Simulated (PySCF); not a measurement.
# C₂H₄AlBrClN: NMR shifts at several levels of theory, part 2 of 2

PySCF 2.14.0. Atoms count from 0. Earlier steps stand in the parts before.

## 8. Nuclear shieldings: CAM-B3LYP/pcSseg-1

The job: settings as JSON, then the geometry in Å.

```
{"job": {"kind": "nmr", "xc": "CAM-B3LYP", "basis": "pcSseg-1", "pop": false}, "charge": 0, "multiplicity": 1}
C     -1.724836     0.553531     1.275897
C     -0.679408     0.208788     0.343230
N      0.168592    -0.072063    -0.381681
Al     1.755859    -0.645769    -1.466676
Cl     2.490062     1.261707    -2.061945
Br     2.891683    -1.661127     0.247031
H     -2.188794     1.505495     0.981098
H     -2.487082    -0.238529     1.285070
H     -1.292336     0.654026     2.282205
H      1.148752    -1.577840    -2.585701
```

Level: GIAO CAM-B3LYP/pcSseg-1 NMR shielding, non-relativistic, gas phase.

Standard output:

```text
coarse grid: 45368 points
cycle   1  E = -3410.0003480834  dE = -7.168e-01  |g| = 8.258e-01  |ddm| = 2.883e+00
cycle   2  E = -3409.9673568306  dE =  3.299e-02  |g| = 7.855e-01  |ddm| = 8.877e-01
cycle   3  E = -3410.0588999939  dE = -9.154e-02  |g| = 3.299e-01  |ddm| = 5.280e-01
cycle   4  E = -3410.0799319905  dE = -2.103e-02  |g| = 5.812e-02  |ddm| = 1.899e-01
cycle   5  E = -3410.0805907571  dE = -6.588e-04  |g| = 8.016e-03  |ddm| = 5.008e-02
cycle   6  E = -3410.0806051571  dE = -1.440e-05  |g| = 1.909e-03  |ddm| = 1.031e-02
cycle   7  E = -3410.0806058986  dE = -7.415e-07  |g| = 4.789e-04  |ddm| = 2.498e-03
final grid: 91608 points
cycle   8  E = -3410.0805585154  dE = -3.490e-08  |g| = 4.977e-04  |ddm| = 9.848e-04
cycle   9  E = -3410.0805584755  dE =  3.994e-08  |g| = 6.764e-04  |ddm| = 6.669e-04
cycle  10  E = -3410.0805585484  dE = -7.291e-08  |g| = 1.337e-04  |ddm| = 3.635e-04
cycle  11  E = -3410.0805585515  dE = -3.138e-09  |g| = 9.785e-06  |ddm| = 7.841e-05
cycle  12  E = -3410.0805585516  dE = -3.274e-11  |g| = 3.076e-06  |ddm| = 1.678e-05
converged SCF energy = -3410.0805585516

GIAO shielding tensors (ppm)
atom      isotropic    diamagn.    paramagn.     s11        s22        s33       span
  0 C      182.226     249.048     -66.822    173.603    174.188    198.887     25.284
  1 C       55.583     269.289    -213.707    -50.969    -48.668    266.386    317.355
  2 N       26.832     337.159    -310.327   -130.045   -119.473    330.013    460.057
  3 Al     439.512     793.118    -353.606    369.069    461.666    487.801    118.732
  4 Cl     951.111    1149.203    -198.092    873.744    926.072   1053.516    179.771
  5 Br    2684.953    3126.012    -441.059   2482.117   2632.451   2940.290    458.173
  6 H       29.039      26.836       2.203     24.023     26.807     36.288     12.265
  7 H       29.048      26.978       2.070     24.155     26.799     36.190     12.035
  8 H       28.909      27.504       1.404     23.846     27.360     35.520     11.673
  9 H       27.270      28.115      -0.844     23.629     24.672     33.510      9.881
```

Wall time 16 s (1 thread of Intel Xeon 6975P-C, shared host); peak memory 1.1 GiB.

Key values: δ C1 126.9, C0 0.2, N2 240.5, Al3 46.3, H9 4.06, H6 2.33 ppm (means over like atoms).

## 9. NMR shieldings: wB97X-D/pcSseg-1

The job, as its differences from that of step 8:

```diff
@@ -1,2 +1,2 @@
-{"job": {"kind": "nmr", "xc": "CAM-B3LYP", "basis": "pcSseg-1", "pop": false}, "charge": 0, "multiplicity": 1}
+{"job": {"kind": "nmr", "xc": "wB97X-D", "basis": "pcSseg-1", "pop": false}, "charge": 0, "multiplicity": 1}
 C     -1.724836     0.553531     1.275897
```

Level: GIAO wB97X-D/pcSseg-1 NMR shielding, non-relativistic, gas phase.

Standard output:

```text
coarse grid: 45368 points
cycle   1  E = -3409.9182084954  dE = -7.163e-01  |g| = 8.112e-01  |ddm| = 2.868e+00
cycle   2  E = -3409.9084934908  dE =  9.715e-03  |g| = 7.242e-01  |ddm| = 8.588e-01
cycle   3  E = -3409.9890920977  dE = -8.060e-02  |g| = 2.774e-01  |ddm| = 4.676e-01
cycle   4  E = -3410.0042548850  dE = -1.516e-02  |g| = 5.028e-02  |ddm| = 1.629e-01
cycle   5  E = -3410.0047494242  dE = -4.945e-04  |g| = 6.656e-03  |ddm| = 4.270e-02
cycle   6  E = -3410.0047642192  dE = -1.480e-05  |g| = 1.509e-03  |ddm| = 1.232e-02
cycle   7  E = -3410.0047650742  dE = -8.550e-07  |g| = 3.174e-04  |ddm| = 3.133e-03
final grid: 91608 points
cycle   8  E = -3410.0046350892  dE = -1.152e-06  |g| = 9.077e-04  |ddm| = 2.616e-03
cycle   9  E = -3410.0046351306  dE = -4.139e-08  |g| = 7.631e-04  |ddm| = 1.164e-03
cycle  10  E = -3410.0046352154  dE = -8.481e-08  |g| = 2.360e-04  |ddm| = 5.352e-04
cycle  11  E = -3410.0046352268  dE = -1.142e-08  |g| = 5.675e-05  |ddm| = 1.436e-04
cycle  12  E = -3410.0046352277  dE = -8.531e-10  |g| = 9.382e-06  |ddm| = 6.884e-05
converged SCF energy = -3410.0046352277

GIAO shielding tensors (ppm)
atom      isotropic    diamagn.    paramagn.     s11        s22        s33       span
  0 C      182.623     249.312     -66.690    173.939    174.500    199.429     25.490
  1 C       58.005     269.737    -211.732    -47.666    -45.456    267.136    314.803
  2 N       29.505     337.516    -308.011   -125.794   -115.421    329.729    455.523
  3 Al     448.919     793.060    -344.142    379.823    469.662    497.271    117.448
  4 Cl     960.606    1149.077    -188.471    887.724    937.615   1056.480    168.757
  5 Br    2706.280    3126.127    -419.847   2515.793   2655.743   2947.304    431.511
  6 H       29.078      26.796       2.281     24.079     26.812     36.341     12.262
  7 H       29.088      26.939       2.149     24.212     26.809     36.243     12.031
  8 H       28.945      27.438       1.507     23.896     27.368     35.573     11.677
  9 H       27.319      28.089      -0.770     23.688     24.726     33.543      9.855
```

It took 15 s on 1 thread of Intel Xeon 6975P-C, shared host; peak memory 0.97 GiB.

Key values: δ C1 126.5, C0 1.9, N2 234.5, Al3 43.3, H9 4.06, H6 2.34 ppm (means over like atoms).

## 10. Shielding tensors: LC-wPBE/pcSseg-1

The job, as its differences from that of step 9:

```diff
@@ -1,2 +1,2 @@
-{"job": {"kind": "nmr", "xc": "wB97X-D", "basis": "pcSseg-1", "pop": false}, "charge": 0, "multiplicity": 1}
+{"job": {"kind": "nmr", "xc": "LC-wPBE", "basis": "pcSseg-1", "pop": false}, "charge": 0, "multiplicity": 1}
 C     -1.724836     0.553531     1.275897
```

With the program's defaults for keys left out, this is: GIAO LC-wPBE/pcSseg-1 NMR shielding, non-relativistic, gas phase.

Standard output:

```text
coarse grid: 45368 points
cycle   1  E = -3409.2486647103  dE = -6.898e-01  |g| = 8.987e-01  |ddm| = 2.874e+00
cycle   2  E = -3409.2688668522  dE = -2.020e-02  |g| = 6.926e-01  |ddm| = 8.108e-01
cycle   3  E = -3409.3346572643  dE = -6.579e-02  |g| = 2.537e-01  |ddm| = 4.162e-01
cycle   4  E = -3409.3471314573  dE = -1.247e-02  |g| = 4.949e-02  |ddm| = 1.433e-01
cycle   5  E = -3409.3475916277  dE = -4.602e-04  |g| = 7.754e-03  |ddm| = 4.017e-02
cycle   6  E = -3409.3476120121  dE = -2.038e-05  |g| = 2.746e-03  |ddm| = 1.501e-02
cycle   7  E = -3409.3476135818  dE = -1.570e-06  |g| = 8.140e-04  |ddm| = 3.543e-03
final grid: 91608 points
cycle   8  E = -3409.3475255507  dE = -2.507e-07  |g| = 6.280e-04  |ddm| = 1.682e-03
cycle   9  E = -3409.3475250667  dE =  4.840e-07  |g| = 6.300e-04  |ddm| = 7.628e-04
cycle  10  E = -3409.3475256275  dE = -5.607e-07  |g| = 1.178e-04  |ddm| = 3.405e-04
cycle  11  E = -3409.3475256308  dE = -3.296e-09  |g| = 4.753e-05  |ddm| = 9.361e-05
cycle  12  E = -3409.3475256311  dE = -3.483e-10  |g| = 1.032e-05  |ddm| = 8.867e-05
converged SCF energy = -3409.3475256311

GIAO shielding tensors (ppm)
atom      isotropic    diamagn.    paramagn.     s11        s22        s33       span
  0 C      186.699     248.967     -62.267    178.252    178.775    203.072     24.820
  1 C       58.457     269.691    -211.234    -48.634    -46.501    270.505    319.139
  2 N       33.326     337.724    -304.397   -120.368   -110.751    331.099    451.467
  3 Al     446.880     793.083    -346.203    379.321    465.303    496.016    116.695
  4 Cl     975.422    1148.922    -173.500    907.633    956.333   1062.300    154.667
  5 Br    2737.048    3125.555    -388.507   2559.242   2693.016   2958.885    399.643
  6 H       29.050      26.718       2.332     23.962     26.679     36.508     12.546
  7 H       29.059      26.854       2.205     24.092     26.678     36.407     12.315
  8 H       28.915      27.326       1.589     23.768     27.241     35.735     11.966
  9 H       27.328      28.047      -0.720     23.735     24.737     33.510      9.775
```

It took 18 s on 1 thread of Intel Xeon 6975P-C, shared host; peak memory 0.9 GiB.

In short: δ C1 130.1, C0 1.9, N2 234.4, Al3 42.7, H9 4.00, H6 2.32 ppm (means over like atoms).

## 11. NMR shieldings: PBE0/6-31G

The job, as its differences from that of step 10:

```diff
@@ -1,2 +1,2 @@
-{"job": {"kind": "nmr", "xc": "LC-wPBE", "basis": "pcSseg-1", "pop": false}, "charge": 0, "multiplicity": 1}
+{"job": {"kind": "nmr", "xc": "PBE0", "basis": "6-31G", "pop": true}, "charge": 0, "multiplicity": 1}
 C     -1.724836     0.553531     1.275897
```

Level: GIAO PBE0/6-31G NMR shielding, non-relativistic, gas phase.

Standard output:

```text
coarse grid: 45368 points
cycle   1  E = -3409.0147377819  dE = -5.099e-01  |g| = 4.941e-01  |ddm| = 3.047e+00
cycle   2  E = -3408.9237656653  dE =  9.097e-02  |g| = 8.558e-01  |ddm| = 1.489e+00
cycle   3  E = -3409.0792667856  dE = -1.555e-01  |g| = 2.076e-01  |ddm| = 7.363e-01
cycle   4  E = -3409.0893977121  dE = -1.013e-02  |g| = 3.223e-02  |ddm| = 2.291e-01
cycle   5  E = -3409.0896298559  dE = -2.321e-04  |g| = 4.285e-03  |ddm| = 2.922e-02
cycle   6  E = -3409.0896356632  dE = -5.807e-06  |g| = 1.045e-03  |ddm| = 8.182e-03
final grid: 91608 points
cycle   7  E = -3409.0895839054  dE = -1.042e-07  |g| = 9.077e-04  |ddm| = 2.768e-03
cycle   8  E = -3409.0895839143  dE = -8.895e-09  |g| = 9.069e-04  |ddm| = 2.444e-03
cycle   9  E = -3409.0895841111  dE = -1.968e-07  |g| = 2.789e-04  |ddm| = 1.230e-03
cycle  10  E = -3409.0895841276  dE = -1.653e-08  |g| = 2.530e-05  |ddm| = 1.864e-04
cycle  11  E = -3409.0895841278  dE = -1.655e-10  |g| = 2.546e-06  |ddm| = 3.569e-05
converged SCF energy = -3409.0895841278

GIAO shielding tensors (ppm)
atom      isotropic    diamagn.    paramagn.     s11        s22        s33       span
  0 C      197.054     248.841     -51.786    187.009    187.597    216.557     29.547
  1 C       85.007     271.002    -185.995     -7.118     -4.357    266.497    273.615
  2 N       61.741     339.079    -277.338    -77.960    -69.583    332.767    410.726
  3 Al     481.844     794.390    -312.546    430.668    497.680    517.184     86.516
  4 Cl     977.328    1148.492    -171.165    904.206    988.294   1039.483    135.277
  5 Br    2768.323    3123.942    -355.618   2589.256   2807.557   2908.158    318.902
  6 H       30.237      27.378       2.859     25.049     28.219     37.442     12.393
  7 H       30.266      27.475       2.791     25.174     28.261     37.362     12.188
  8 H       30.100      27.643       2.456     24.836     28.719     36.744     11.908
  9 H       27.660      28.079      -0.419     24.434     24.498     34.049      9.615
```

Wall time 7.1 s (1 thread of Intel Xeon 6975P-C, shared host); peak memory 0.67 GiB.

This run: δ C1 114.5, C0 2.5, N2 199.0, Al3 60.8, H9 4.95, H6 2.41 ppm (means over like atoms).

## 12. Nuclear shieldings: PBE0/STO-3G

The job, as its differences from that of step 11:

```diff
@@ -1,2 +1,2 @@
-{"job": {"kind": "nmr", "xc": "PBE0", "basis": "6-31G", "pop": true}, "charge": 0, "multiplicity": 1}
+{"job": {"kind": "nmr", "xc": "PBE0", "basis": "STO-3G", "pop": true}, "charge": 0, "multiplicity": 1}
 C     -1.724836     0.553531     1.275897
```

Method: GIAO PBE0/STO-3G NMR shielding, non-relativistic, gas phase.

Standard output:

```text
coarse grid: 45368 points
cycle   1  E = -3371.7818974723  dE = -3.305e+00  |g| = 6.642e-01  |ddm| = 3.917e+00
cycle   2  E = -3371.4994859325  dE =  2.824e-01  |g| = 1.304e+00  |ddm| = 2.313e+00
cycle   3  E = -3371.9524968162  dE = -4.530e-01  |g| = 1.579e-01  |ddm| = 1.325e+00
cycle   4  E = -3371.9612444692  dE = -8.748e-03  |g| = 2.789e-02  |ddm| = 3.083e-01
cycle   5  E = -3371.9614859615  dE = -2.415e-04  |g| = 2.198e-03  |ddm| = 4.121e-02
cycle   6  E = -3371.9614883804  dE = -2.419e-06  |g| = 4.330e-04  |ddm| = 5.887e-03
final grid: 91608 points
cycle   7  E = -3371.9613830528  dE =  2.642e-08  |g| = 6.703e-04  |ddm| = 1.586e-03
cycle   8  E = -3371.9613825763  dE =  4.765e-07  |g| = 1.537e-03  |ddm| = 2.041e-03
cycle   9  E = -3371.9613831723  dE = -5.960e-07  |g| = 4.260e-05  |ddm| = 1.398e-03
cycle  10  E = -3371.9613831730  dE = -7.849e-10  |g| = 5.315e-06  |ddm| = 8.375e-05
converged SCF energy = -3371.9613831730

GIAO shielding tensors (ppm)
atom      isotropic    diamagn.    paramagn.     s11        s22        s33       span
  0 C      220.252     245.550     -25.297    211.938    212.236    236.583     24.646
  1 C      140.027     266.846    -126.819     73.298     74.937    271.846    198.548
  2 N      143.098     326.152    -183.053     49.644     52.478    327.173    277.529
  3 Al     459.405     780.970    -321.565    417.045    461.126    500.042     82.997
  4 Cl    1185.354    1130.972      54.383   1089.052   1197.583   1269.428    180.376
  5 Br    3126.694    3100.395      26.299   3017.692   3129.104   3233.287    215.595
  6 H       30.203      28.471       1.732     24.833     27.610     38.165     13.332
  7 H       30.233      28.596       1.637     24.976     27.524     38.199     13.222
  8 H       30.083      28.850       1.232     24.617     28.094     37.537     12.919
  9 H       30.458      30.521      -0.062     27.303     27.600     36.472      9.168
```

Wall time 3.4 s (1 thread of Intel Xeon 6975P-C, shared host); peak memory 0.46 GiB.

This run: δ C1 94.7, C0 14.4, N2 151.6, Al3 15.6, H6 2.43, H9 2.15 ppm (means over like atoms).

## 13. Comparing the runs: NMR shifts

Shifts (ppm) of some atoms, chosen among heavy atoms and hydrogens apart, means over like atoms, with basis size and wall time:

| run | C1 | H9 | H6 | N2 | Al3 | Cl4 | Br5 | functions | time |
| --- | --- | --- | --- | --- | --- | --- | --- | --- | --- |
| PBE0/pcSseg-1 | 125.8 | 4.18 | 2.36 | 235.5 | 44.1 | -6 | -93 | 160 | 11 s |
| mPW1PW91/pcSseg-1 | 125.7 | 4.13 | 2.37 | 234.7 | 42.3 | -11 | -105 | 160 | 11 s |
| WP04/pcSseg-1 | 122.0 | 3.32 | 2.42 | 221.6 | 28.4 | -56 | -214 | 160 | 11 s |
| B97-2/pcSseg-1 | 123.1 | 4.01 | 2.37 | 228.0 | 40.4 | -18 | -121 | 160 | 11 s |
| BHandHLYP/pcSseg-1 | 128.1 | 3.91 | 2.41 | 238.3 | 39.1 | -25 | -141 | 160 | 11 s |
| CAM-B3LYP/pcSseg-1 | 126.9 | 4.06 | 2.33 | 240.5 | 46.3 | -12 | -121 | 160 | 16 s |
| wB97X-D/pcSseg-1 | 126.5 | 4.06 | 2.34 | 234.5 | 43.3 | -21 | -130 | 160 | 15 s |
| LC-wPBE/pcSseg-1 | 130.1 | 4.00 | 2.32 | 234.4 | 42.7 | -28 | -151 | 160 | 18 s |
| PBE0/6-31G | 114.5 | 4.95 | 2.41 | 199.0 | 60.8 | -46 | -183 | 88 | 7.1 s |
| PBE0/STO-3G | 94.7 | 2.15 | 2.43 | 151.6 | 15.6 | -160 | -286 | 55 | 3.4 s |

## 14. What came out

This closing draws on all 2 parts.

| quantity | value |
| --- | --- |
| point group | C1 |
| rotational constants (main isotopes) | 1.34, 0.95, 0.60 GHz |
| ¹³C shifts against TMS (PBE0/pcSseg-1) | 125.8, 1.3 ppm |
| ¹H shifts against TMS (PBE0/pcSseg-1, means over atoms taken as alike) | 4.18, 2.36 ppm |
| ¹⁵N shifts against NH3 (PBE0/pcSseg-1) | 235.5 ppm |
| ²⁷Al shifts against AlH4- (PBE0/pcSseg-1) | 44.1 ppm |
| ³⁵Cl shifts against HCl (PBE0/pcSseg-1) | -6 ppm |
| ⁷⁹Br shifts against HBr (PBE0/pcSseg-1) | -93 ppm |
| range of the shift of Br5 (minimal bases aside) | -214 to -93 ppm |
| property runs in this session | 10, of which 0 failed and 1 gave unsound results |

In words: Single values in the summary come from the first sound run of each kind (PBE0/pcSseg-1), which need not be the best level. The start of the PBE0/def2-SVP relaxation was shaken at random by about 0.01 Å, so part of the energy gained, and of the first lengths quoted, undoes that. The optimisation took 45 steps and gained 0.277 eV; among the close pairs (by a distance rule), Al3–Cl4 changed most, from 2.017 to 2.129 Å. Leaving out the minimal-basis runs, which are unusable for shieldings: Across the 9 runs the shift of Br5 moves most, between -214 (WP04/pcSseg-1) and -93 ppm (PBE0/pcSseg-1). Most of that comes from the computed reference, not from the atom's own shielding. Spin-orbit coupling is left out, which matters for shieldings and couplings at and beside the heavy atoms. The geometry optimisation behind these runs did not converge, so the values belong to an unrelaxed structure.
